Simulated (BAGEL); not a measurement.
# HF/STO-3G (density fitting with qzvpp-jkfit) run of C2H6AlN (SMILES CC#[N+][AlH3-])

What is the energy change on altering one bond length of C2H6AlN at HF/STO-3G (density fitting with qzvpp-jkfit)? 

Program for the calculation: BAGEL 1.2.2.

4 further runs of the same task are left out: 3 that didn't finish, 1 set aside as unsound or not needed.

## 1. The molecule

C2H6AlN has 10 atoms, charge 0, and is taken as a singlet. As SMILES, `CC#[N+][AlH3-]`. Geometry: relaxed at PBE0-D4/def2-TZVP.

Bond lengths: C1–C2 1.442 Å, C2–N3 1.143 Å, N3–Al4 2.024 Å, C1–H5 1.091 Å, C1–H6 1.091 Å, C1–H7 1.091 Å, Al4–H8 1.600 Å, Al4–H9 1.600 Å, Al4–H10 1.600 Å. Some angles: C1–C2–N3 180.0°, C2–N3–Al4 179.8°, C2–C1–H5 109.6°, C2–C1–H6 109.7°, C2–C1–H7 109.6°, N3–Al4–H8 99.2°, N3–Al4–H9 99.2°, N3–Al4–H10 99.2°, H5–C1–H6 109.3°, H5–C1–H7 109.3°.

## 2. The energy at HF/STO-3G (density fitting with qzvpp-jkfit)

File job.json:

```json
{ "bagel" : [

{
  "title" : "molecule",
  "basis" : "sto-3g",
  "df_basis" : "qzvpp-jkfit",
  "angstrom" : true,
  "geometry" : [
    { "atom" : "C", "xyz" : [   -0.999500,    1.544300,   -1.216600 ] },
    { "atom" : "C", "xyz" : [   -0.344500,    0.533500,   -0.424400 ] },
    { "atom" : "N", "xyz" : [    0.175300,   -0.267700,    0.204000 ] },
    { "atom" : "Al", "xyz" : [    1.099600,   -1.682300,    1.317900 ] },
    { "atom" : "H", "xyz" : [   -1.498900,    2.258500,   -0.560000 ] },
    { "atom" : "H", "xyz" : [   -1.738400,    1.077100,   -1.869700 ] },
    { "atom" : "H", "xyz" : [   -0.261100,    2.069000,   -1.825000 ] },
    { "atom" : "H", "xyz" : [    0.538100,   -2.991100,    0.588600 ] },
    { "atom" : "H", "xyz" : [    0.491000,   -1.317100,    2.752000 ] },
    { "atom" : "H", "xyz" : [    2.621300,   -1.275300,    1.036200 ] }
  ]
},
{
  "title" : "hf",
  "charge" : 0
},
{
  "title" : "print",
  "file" : "orbitals.molden",
  "orbitals" : true
}

]}
```

Started as:

```sh
$ BAGEL_NUM_THREADS=1 BAGEL job.json > job.out
```

Log:

```text
* using 1 threads per process

  ===============================================================
  ===============================================================

  *** Geometry ***

  { "atom" : "C", "xyz" : [     -1.888781,      2.918304,     -2.299041 ] },
  { "atom" : "C", "xyz" : [     -0.651011,      1.008169,     -0.802000 ] },
  { "atom" : "N", "xyz" : [      0.331269,     -0.505880,      0.385504 ] },
  { "atom" : "Al", "xyz" : [      2.077943,     -3.179086,      2.490470 ] },
  { "atom" : "H", "xyz" : [     -2.832510,      4.267946,     -1.058247 ] },
  { "atom" : "H", "xyz" : [     -3.285100,      2.035424,     -3.533221 ] },
  { "atom" : "H", "xyz" : [     -0.493407,      3.909843,     -3.448750 ] },
  { "atom" : "H", "xyz" : [      1.016862,     -5.652360,      1.112293 ] },
  { "atom" : "H", "xyz" : [      0.927856,     -2.488958,      5.200526 ] },
  { "atom" : "H", "xyz" : [      4.953539,     -2.409968,      1.958134 ] },

  Number of auxiliary basis functions:      463

  Since a DF basis is specified, we compute 2- and 3-index integrals:
    o Being stored without compression. Storage requirement is 0.003 GB

  Number of basis functions:       30
  Number of electrons      :       38

    * METHOD: MOLECULE                             0.16

  *** RHF ***

  === Nuclear Repulsion ===
   131.5842835285

      * DIIS with orbital gradients will be used.

  === RHF iteration (sto-3g) ===
      0       -370.91617017          0.01985468           0.02
      1       -370.97142640          0.01622438           0.02
      2       -371.01814776          0.00199124           0.02
      3       -371.01958751          0.00027522           0.02
      4       -371.01962805          0.00006559           0.02
      5       -371.01963041          0.00001434           0.01
      6       -371.01963053          0.00000143           0.02
      7       -371.01963053          0.00000030           0.02
      8       -371.01963053          0.00000011           0.02
      9       -371.01963053          0.00000005           0.02
     10       -371.01963053          0.00000001           0.02
    * SCF iteration converged.

    * Permanent dipole moment:
           (    1.313532,    -2.017292,     1.585322) a.u.

    * METHOD: HF                                   0.26

    * METHOD: PRINT                                0.00

  ===============================================================
```

It took 0.79 s on 1 thread of Intel Xeon 6975P-C (Granite Rapids), shared host; peak memory 0.078 GiB.

## 3. The distorted shape, same level

File calc.json:

```json
{ "bagel" : [

{
  "title" : "molecule",
  "basis" : "sto-3g",
  "df_basis" : "qzvpp-jkfit",
  "angstrom" : true,
  "geometry" : [
    { "atom" : "C", "xyz" : [      -1.110281,       1.465580,      -1.125322 ] },
    { "atom" : "C", "xyz" : [      -0.455281,       0.454780,      -0.333122 ] },
    { "atom" : "N", "xyz" : [       0.064519,      -0.346420,       0.295278 ] },
    { "atom" : "Al", "xyz" : [       0.988819,      -1.761020,       1.409178 ] },
    { "atom" : "H", "xyz" : [      -1.609681,       2.179780,      -0.468722 ] },
    { "atom" : "H", "xyz" : [      -1.849181,       0.998380,      -1.778422 ] },
    { "atom" : "H", "xyz" : [      -0.261100,       2.069000,      -1.825000 ] },
    { "atom" : "H", "xyz" : [       0.427319,      -3.069820,       0.679878 ] },
    { "atom" : "H", "xyz" : [       0.380219,      -1.395820,       2.843278 ] },
    { "atom" : "H", "xyz" : [       2.510519,      -1.354020,       1.127478 ] }
  ]
},

{
  "title" : "hf"
},

{
  "title" : "print",
  "file" : "orbitals.molden",
  "orbitals" : true
}

]}
```

Started as:

```sh
$ BAGEL_NUM_THREADS=1 BAGEL calc.json > calc.out
```

Log:

```text
* using 1 threads per process

  ===============================================================
  ===============================================================

  *** Geometry ***

  { "atom" : "C", "xyz" : [     -2.098127,      2.769545,     -2.126550 ] },
  { "atom" : "C", "xyz" : [     -0.860356,      0.859410,     -0.629509 ] },
  { "atom" : "N", "xyz" : [      0.121923,     -0.654639,      0.557995 ] },
  { "atom" : "Al", "xyz" : [      1.868597,     -3.327846,      2.662960 ] },
  { "atom" : "H", "xyz" : [     -3.041856,      4.119187,     -0.885756 ] },
  { "atom" : "H", "xyz" : [     -3.494446,      1.886665,     -3.360731 ] },
  { "atom" : "H", "xyz" : [     -0.493407,      3.909843,     -3.448750 ] },
  { "atom" : "H", "xyz" : [      0.807516,     -5.801119,      1.284783 ] },
  { "atom" : "H", "xyz" : [      0.718510,     -2.637718,      5.373017 ] },
  { "atom" : "H", "xyz" : [      4.744193,     -2.558727,      2.130625 ] },

  Number of auxiliary basis functions:      463

  Since a DF basis is specified, we compute 2- and 3-index integrals:
    o Being stored without compression. Storage requirement is 0.003 GB

  Number of basis functions:       30
  Number of electrons      :       38

    * METHOD: MOLECULE                             0.19

  *** RHF ***

  === Nuclear Repulsion ===
   131.0095927534

      * DIIS with orbital gradients will be used.

  === RHF iteration (sto-3g) ===
      0       -370.89613308          0.02010223           0.02
      1       -370.95225196          0.01640131           0.02
      2       -370.99992297          0.00203839           0.02
      3       -371.00139769          0.00030165           0.02
      4       -371.00144380          0.00006925           0.02
      5       -371.00144634          0.00001668           0.02
      6       -371.00144650          0.00000178           0.02
      7       -371.00144650          0.00000059           0.02
      8       -371.00144650          0.00000029           0.02
      9       -371.00144650          0.00000017           0.02
     10       -371.00144650          0.00000007           0.02
     11       -371.00144650          0.00000001           0.02
     12       -371.00144650          0.00000000           0.02
    * SCF iteration converged.

    * Permanent dipole moment:
           (    1.297250,    -2.035036,     1.604256) a.u.

    * METHOD: HF                                   0.31

    * METHOD: PRINT                                0.00

  ===============================================================
```

Run time: 0.85 s. Hardware: 1 thread of Intel Xeon 6975P-C (Granite Rapids), shared host; peak memory 0.078 GiB.

## 4. What came out

At HF/STO-3G (density fitting with qzvpp-jkfit):

```
                                                         quantity          value
                                        first shape: total energy  -371.01963 Eh
                                       first shape: dipole moment         7.33 D
                                         first shape: HOMO energy       -7.55 eV
                                         first shape: LUMO energy        7.46 eV
                                       first shape: HOMO–LUMO gap       15.01 eV
                                    distorted shape: total energy  -371.00145 Eh
                                   distorted shape: dipole moment         7.37 D
                                     distorted shape: HOMO energy       -7.54 eV
                                     distorted shape: LUMO energy        7.21 eV
                                   distorted shape: HOMO–LUMO gap       14.76 eV
energy change with the C1–H7 bond stretched from 1.091 to 1.255 Å       0.495 eV
```

In words: With the C1–H7 bond stretched from 1.091 to 1.255 Å the energy rises by 0.49 eV (47.7 kJ/mol). The first shape isn't relaxed at this level, so the change isn't measured from a minimum. The minimal basis adds a large error of its own.
